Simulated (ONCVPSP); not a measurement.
# Lithium: generating and testing an ONCV potential

Aim: build the potential from the settings below, then test how well it stands in for the atom: other configurations, scattering, ghost states and the plane-wave cutoff that it needs.

Method: ONCVPSP 4.0.1, PBE, scalar-relativistic.

## (1) Starting point

Typed settings, in words:

* element: lithium (Li, Z = 3)
* type: optimised norm-conserving Vanderbilt (ONCV)
* frozen core: none
* valence charge: 3
* reference configuration: 1s2 2s1
* partial waves: 1s+2s: rc 0.95 bohr, ncon 5, nbas 9, qcut 10.7 1/bohr, 2 projectors; p scattering state at 0.42 Ha: rc 0.80 bohr, ncon 4, nbas 8, qcut 11.3 1/bohr, 2 projectors, debl 1.4 Ha; d scattering state at 0.42 Ha: rc 0.80 bohr, ncon 3, nbas 6, qcut 10.6 1/bohr, local
* local potential: the d channel
* core correction: not asked for

The nodes and maxima of the atom's own shells, from an earlier all-electron run, set the scale for the radii.

All-electron outer shells of the reference configuration (PBE, scalar-relativistic, ld1.x):

```tsv
shell	level (eV)	outermost node (bohr)	outermost maximum (bohr)
1s	-51.85	–	0.36
2s	-2.87	0.83	3.12
2p	-1.09	–	3.81
```

## (2) The generation run

Li.dat

```
# ATOM AND REFERENCE CONFIGURATION
# atsym  z   nc   nv     iexc    psfile
  Li 3.00    0    2        4      upf
#
#   n    l    f
    1    0    2.00
    2    0    1.00
#
# PSEUDOPOTENTIAL AND OPTIMIZATION
# lmax
    2
#
#   l,   rc,      ep,       ncon, nbas, qcut
    0    0.95    0.00    5    9   10.70
    1    0.80    0.42    4    8   11.30
    2    0.80    0.42    3    6   10.60
#
# LOCAL POTENTIAL
# lloc, lpopt,  rc(5),   dvloc0
    2    5    0.80    0.00
#
# VANDERBILT-KLEINMAN-BYLANDER PROJECTORs
# l, nproj, debl
    0    2    3.40
    1    2    1.40
    2    0    0.80
#
# MODEL CORE CHARGE
# icmod, fcfact, rcfact
    0    0.00    0.00
#
# LOG DERIVATIVE ANALYSIS
# epsh1, epsh2, depsh
   -3.00    5.00    0.02
#
# OUTPUT GRID
# rlmax, drl
    6.00    0.01
#
# TEST CONFIGURATIONS
# ncnf
    4
# nvcnf
#   n    l    f
    2
    1    0    2.00
    2    0    0.00
#
    2
    1    0    2.00
    2    0    0.50
#
    3
    1    0    2.00
    2    0    0.00
    2    1    1.00
#
    2
    1    0    1.00
    2    0    1.00
#
```

The run is started by

```console
oncvpsp.x < Li.dat > Li.out
```

Output in Li.out (without the consistency checks and plot data):

```text
ONCVPSP  (Optimized Norm-Conservinng Vanderbilt PSeudopotential)
scalar-relativistic version 4.0.1

#   n    l    f        energy (Ha)
    1    0    2.00    -1.9056244E+00
    2    0    1.00    -1.0562447E-01

Reference configufation results
  iterations    24
  all-electron total energy (Ha)   -7.45219754D+00

Begin loop to  construct optimized pseudo wave functions
and semi-local pseudopoentials for all angular momenta

Calculating optimized projector #   1

 for l=   0

    Fraction of norm inside rc  0.859391
    Optimizing pswf for qcut=  10.71 a_B^-1,  ecut=  57.37 Ha
    Residual kinetic energy error=  3.13D-04 Ha

    Energy error per electron        Cutoff
         Ha          eV             Ha
         0.01000     0.27211       39.68
         0.00100     0.02721       51.12
         0.00010     0.00272      127.64
         0.00001     0.00027      244.22

Calculating optimized projector #   2

 for l=   0

    Fraction of norm inside rc  0.015022
    Optimizing pswf for qcut=  10.71 a_B^-1,  ecut=  57.37 Ha
    Residual kinetic energy error=  2.23D-05 Ha

    Energy error per electron        Cutoff
         Ha          eV             Ha
         0.01000     0.27211       19.12
         0.00100     0.02721       35.65
         0.00010     0.00272       49.29
         0.00001     0.00027       63.18

   Wellstate for l =  1  n =  2
     eigenvalue =   0.4200
     asymptotic potential =   0.9200
     half-point radius =  2.4238

   Wellstate for l =  1  n =  3
     eigenvalue =   1.8200
     asymptotic potential =   2.3200
     half-point radius =  2.6271

Calculating optimized projector #   1

 for l=   1

    Fraction of norm inside rc  0.043617
    Optimizing pswf for qcut=  11.31 a_B^-1,  ecut=  63.95 Ha
    Residual kinetic energy error=  2.28D-06 Ha

    Energy error per electron        Cutoff
         Ha          eV             Ha
         0.01000     0.27211        7.91
         0.00100     0.02721       22.28
         0.00010     0.00272       40.61
         0.00001     0.00027       56.69

Calculating optimized projector #   2

 for l=   1

    Fraction of norm inside rc  0.063409
    Optimizing pswf for qcut=  11.31 a_B^-1,  ecut=  63.95 Ha
    Residual kinetic energy error=  7.89D-06 Ha

    Energy error per electron        Cutoff
         Ha          eV             Ha
         0.01000     0.27211       12.40
         0.00100     0.02721       28.33
         0.00010     0.00272       46.66
         0.00001     0.00027       62.61

   Wellstate for l =  2  n =  3
     eigenvalue =   0.4200
     asymptotic potential =   0.9200
     half-point radius =  5.2599

Calculating optimized projector #   1

 for l=   2

    Fraction of norm inside rc  0.000273
    Optimizing pswf for qcut=  10.58 a_B^-1,  ecut=  55.97 Ha
    Residual kinetic energy error=  1.93D-07 Ha

    Energy error per electron        Cutoff
         Ha          eV             Ha
         0.01000     0.27211        1.35
         0.00100     0.02721        2.65
         0.00010     0.00272        6.96
         0.00001     0.00027       12.81

Construct Vanderbilt / Kleinmman-Bylander projectors

B matrix Hermiticity error, ll=   0
   1   2    3.5761E-05

  Orthonormal projector coefficients -6.0000E+00 -2.0469E+00

B matrix Hermiticity error, ll=   1
   1   2    1.2155E-05

  Orthonormal projector coefficients -6.1104E+00 -1.7189E+00

Pseudoatom total energy   -7.348134

Diagnostic tests using Vanderbilt-Kleinman-Bylander pseudopotentials
  1 or more projectors used as specified by nproj input data

   l    rcore       rmatch      e in        delta e   norm test  slope test

   0   0.9502639   0.9791160  -1.9056244  -0.0000029   1.0000574   1.0000589
   0   0.9502639   0.9791160  -0.1056245   0.0000009   1.0000248   1.0000243

   1   0.8037126   0.8281151   0.4200000  -0.0000066   1.0000762   1.0000762
   1   0.8037126   0.8281151   1.8200000  -0.0000022   1.0000925   1.0000925

   2   0.8037126   0.8281151   0.4200000  -0.0000021   1.0000001   1.0000001

 Testing for bound ghosts
   n   l    E NL Schr. Eq   E Basis Diag.   E Cutoff

   1   0       -1.905627       -1.904426    386.13
   2   0       -0.105624        0.619713    386.13

   2   1       -0.040051        0.844854    463.81

 Testing for highly-localized positive-energy ghosts
       l    <radius>/rc     E Basis Diag.   E Cutoff

Test configuration 0

   n   l     f        eae           eps        diff
   1   0  2.0000   -1.90562444   -1.90562731   -2.87D-06
   2   0  1.0000   -0.10562447   -0.10562355    9.22D-07

    Total energies and differences
      AE_ref= -7.45219754D+00  AE_tst= -7.45219754D+00  dif=  0.00D+00
      PS_ref= -7.34813440D+00  PS_tst= -7.34813440D+00  dif= -2.04D-14
      PSP excitation error=  2.04D-14

Test configuration 1

   n   l     f        eae           eps        diff
   1   0  2.0000   -2.22019460   -2.21959993    5.95D-04

    Total energies and differences
      AE_ref= -7.45219754D+00  AE_tst= -7.25755689D+00  dif=  1.95D-01
      PS_ref= -7.34813440D+00  PS_tst= -7.15350201D+00  dif=  1.95D-01
      PSP excitation error=  8.26D-06

Test configuration 2

   n   l     f        eae           eps        diff
   1   0  2.0000   -2.04910014   -2.04887708    2.23D-04
   2   0  0.5000   -0.19634943   -0.19634232    7.10D-06

    Total energies and differences
      AE_ref= -7.45219754D+00  AE_tst= -7.37691231D+00  dif=  7.53D-02
      PS_ref= -7.34813440D+00  PS_tst= -7.27285057D+00  dif=  7.53D-02
      PSP excitation error=  1.40D-06

Test configuration 3

   n   l     f        eae           eps        diff
   1   0  2.0000   -1.96094573   -1.96017413    7.72D-04
   2   1  1.0000   -0.05746040   -0.05746013    2.66D-07

    Total energies and differences
      AE_ref= -7.45219754D+00  AE_tst= -7.38652277D+00  dif=  6.57D-02
      PS_ref= -7.34813440D+00  PS_tst= -7.28246990D+00  dif=  6.57D-02
      PSP excitation error=  1.03D-05

Test configuration 4

   n   l     f        eae           eps        diff
   1   0  1.0000   -3.15975617   -3.11877345    4.10D-02
   2   0  1.0000   -0.45571618   -0.45392582    1.79D-03

    Total energies and differences
      AE_ref= -7.45219754D+00  AE_tst= -4.93828910D+00  dif=  2.51D+00
      PS_ref= -7.34813440D+00  PS_tst= -4.85161942D+00  dif=  2.50D+00
      PSP excitation error=  1.74D-02
```

It took 2.3 s on 1 thread of Intel Xeon 6975P-C, shared host.

All-electron and pseudo partial waves u(r) = r·R(r), from the program's wave files:

| r (bohr) | 1s AE | 1s PS |
| --- | --- | --- |
| 0.047 | 0.3793 | 0.2476 |
| 0.095 | 0.6647 | 0.4888 |
| 0.142 | 0.8649 | 0.7029 |
| 0.190 | 1.0060 | 0.8895 |
| 0.237 | 1.0960 | 1.0344 |
| 0.285 | 1.1500 | 1.1412 |
| 0.332 | 1.1739 | 1.2058 |
| 0.380 | 1.1762 | 1.2355 |
| 0.427 | 1.1620 | 1.2337 |
| 0.475 | 1.1349 | 1.2066 |
| 0.522 | 1.0995 | 1.1616 |
| 0.570 | 1.0569 | 1.1037 |
| 0.617 | 1.0110 | 1.0416 |
| 0.665 | 0.9614 | 0.9781 |
| 0.712 | 0.9115 | 0.9189 |
| 0.760 | 0.8602 | 0.8626 |
| 0.807 | 0.8104 | 0.8109 |
| 0.855 | 0.7605 | 0.7605 |
| 0.902 | 0.7130 | 0.7130 |
| 0.950 | 0.6663 | 0.6662 |
| 0.997 | 0.6224 | 0.6223 |
| 1.045 | 0.5796 | 0.5796 |
| 1.092 | 0.5399 | 0.5399 |
| 1.140 | 0.5015 | 0.5014 |
| 1.187 | 0.4660 | 0.4660 |
| 1.235 | 0.4319 | 0.4318 |

## (3) Transferability, from the output's test configurations

Energies count from the reference configuration 1s2 2s1; the error is all-electron less pseudo.

```tsv
valence configuration	charge	ΔE all-electron (eV)	error AE − PS (meV)
1s2 2s0	+1	5.296	+0.2
1s2 2s0.5	+0.5	2.049	0.0
1s2 2s0 2p1	0	1.787	+0.3
1s1 2s1	+1	68.407	+473
```

## (4) Scattering by logarithmic derivatives

Taken from the files of the generation run. The phase is arctan(r·R′/R) of the radial function R, unwrapped, with energies in Ha. A pole is an energy at which the radial function vanishes at the test radius. The pseudo phase is shifted by a multiple of π to meet the all-electron one at the reference energy. Levels narrower than the energy grid can be missing from the poles. The last column is the largest difference on the grid between −0.5 and +0.5 Ha.

| channel | radius (bohr) | reference (Ha) | poles AE | poles PS | window around the reference with phases within 0.05 rad (Ha) | largest difference near zero (rad) |
| --- | --- | --- | --- | --- | --- | --- |
| s | 0.96 | -0.11 | -0.84 | -0.84 | the whole range | 0.000 |
| p | 0.81 | 0.42 | none | none | the whole range | 0.000 |
| d | 0.81 | 0.42 | none | none | the whole range | 0.000 |

Phases (rad) along the scan:

```csv
E (Ha),s AE,s PS,d AE,d PS
-2.98,-0.161,-0.160,1.139,1.139
-2.54,-0.661,-0.661,1.124,1.124
-2.10,-1.049,-1.049,1.108,1.108
-1.66,-1.300,-1.300,1.090,1.090
-1.22,-1.465,-1.465,1.071,1.071
-0.78,-1.585,-1.585,1.050,1.050
-0.34,-1.680,-1.680,1.026,1.026
0.10,-1.763,-1.763,1.000,1.000
0.54,-1.842,-1.842,0.971,0.971
0.98,-1.924,-1.924,0.939,0.939
1.42,-2.014,-2.014,0.902,0.902
1.86,-2.120,-2.120,0.861,0.861
2.30,-2.252,-2.252,0.814,0.814
2.74,-2.421,-2.420,0.760,0.761
3.18,-2.640,-2.639,0.699,0.699
3.62,-2.916,-2.914,0.628,0.629
4.06,-3.225,-3.223,0.547,0.548
4.50,-3.521,-3.518,0.454,0.455
4.94,-3.765,-3.763,0.348,0.349
```

## (5) Convergence and ghost test

Read off the output, the cutoffs (Ha) at which the residual kinetic energy of the hardest occupied pseudo-wave falls to 1 and 0.1 mHa per electron: 51 Ha and 128 Ha.

The program's own ghost test: no bound ghost flagged; no localised positive-energy state flagged.

Cutoff (Ha) at which the first wave of each channel reaches a given error (Ha per electron):

| error | s | p | d |
| --- | --- | --- | --- |
| 1.0e-02 | 39.7 | 7.9 | 1.4 |
| 3.2e-03 | 45.6 | 14.5 | 1.8 |
| 1.0e-03 | 51.1 | 22.3 | 2.6 |
| 3.2e-04 | 58.1 | 30.2 | 4.5 |
| 1.0e-04 | 127.6 | 40.6 | 7.0 |
| 3.2e-05 | 219.3 | 49.8 | 9.4 |
| 1.0e-05 | 244.2 | 56.7 | 12.8 |

## (6) What came out

| quantity | value |
| --- | --- |
| cutoffs for 1 and 0.1 mHa per electron, occupied waves | 51 Ha and 128 Ha |
| bound ghosts | none found |
| GHOST(+) flags | none at low energy |
| largest test error (AE − PS) | +473 meV, for 1s1 2s1 |
| largest phase difference near zero energy, channels read | 0.000 rad |

The worst unpolarised test, 1s1 2s1, is off by 473 meV on 68.4 eV; by total energies transferability rates as poor. That test lies far up in energy; among those under 40 eV, nearer to bonding, the largest error is 0.3 meV. By its cutoff, 51 Ha for the looser tolerance, it is hard. At the looser tolerance the 1s wave is the slowest; 2s needs 36 Ha. No bound ghost shows below the valence levels. Near zero energy the phases of the channels with partial waves agree within 0.001 rad.
